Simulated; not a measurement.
# ZnInH3: one candidate of a structure search, part 3 of 3

Aim: relax a trial structure of ZnInH3 and see where it ends.

DFT PBE, scalar-relativistic, plane waves, PAW. The steps go on from the part before.

## 5. The same system, input altered

File input.yaml:

```yaml
crystal:
  lattice:
    - [5.1016027747, 0.0, 0.0]
    - [0.0, 5.1016027747, 0.0]
    - [0.0, 0.0, 4.8369443891]
  atoms:
    - { symbol: Zn, position: [0.5, 0.0, 0.0434412562], spin: 2.0 }
    - { symbol: Zn, position: [0.0, 0.5, 0.9565587438] }
    - { symbol: In, position: [0.0, 0.0, 0.5] }
    - { symbol: In, position: [0.5, 0.5, 0.5] }
    - { symbol: H, position: [0.7876654559, 0.7876654559, 0.0] }
    - { symbol: H, position: [0.7123345441, 0.2876654559, 0.0] }
    - { symbol: H, position: [0.5, 0.0, 0.3918066879] }
    - { symbol: H, position: [0.2123345441, 0.2123345441, 0.0] }
    - { symbol: H, position: [0.2876654559, 0.7123345441, 0.0] }
    - { symbol: H, position: [0.0, 0.5, 0.6081933121] }
basis:
  ecutwfc: 420
kpoints:
  mp_grid: { grid: [8, 8, 8] }
hamiltonian:
  xc: pbe
scf:
  occupations: { method: gaussian, width: 0.1 }
  max_iter: 100
output:
  forces: true
  eigenvalues: true
  stress: true
```

Run with:

```
$ dft run input.yaml --threads 1 --pin off --max-ram 2560MiB --backend cpu --events-out ev --progress --plain --runs-dir out
```

What it wrote:

```text
Error: inconsistent input (magnetization.spin_polarized): false but per-atom `spin:`, `per_species`, `initial_magnetization`, `magnetic_field`, or `spin_locking` is set
```

Wall time 0.07 s (1 thread of Intel Xeon at 2.50GHz (Skylake/Cascade Lake), shared host); peak memory 0.037 GiB.

## 6. Why it ended so

The program refused the input before any cycle. Its message: «inconsistent input (magnetization.spin_polarized): false but per-atom `spin:`, `per_species`, `initial_magnetization`, `magnetic_field`, or `spin_locking` is set»

Starting moments are given, but spin polarisation is off.

Fix: make the spin settings agree.

## 7. What came out

The summary covers parts 1 to 3. Changes of volume or cell count from the first structure of part 1.

```
                                                              quantity                                                                      value
                                symmetry at the end (tolerance 0.05 Å)                                                space group P42_12 (No. 90)
                                                     conventional cell  a = 5.102 Å, b = 5.102 Å, c = 4.837 Å, α = 90.00°, β = 90.00°, γ = 90.00°
                                                                volume                                                              12.59 Å³/atom
energy over the elements (uncorrected; H, N, O, F and Cl as molecules)                                                              +0.34 eV/atom
                                                       gap on the mesh                                                               none (metal)
```

**Reading.** The space group P42_12 (No. 90) is kept, and the volume per atom shrinks by 15.3 % from the first guess. With a positive formation energy it can't be a ground state. No finished test with a distortion of lower symmetry is shown, so the end may be a saddle point.
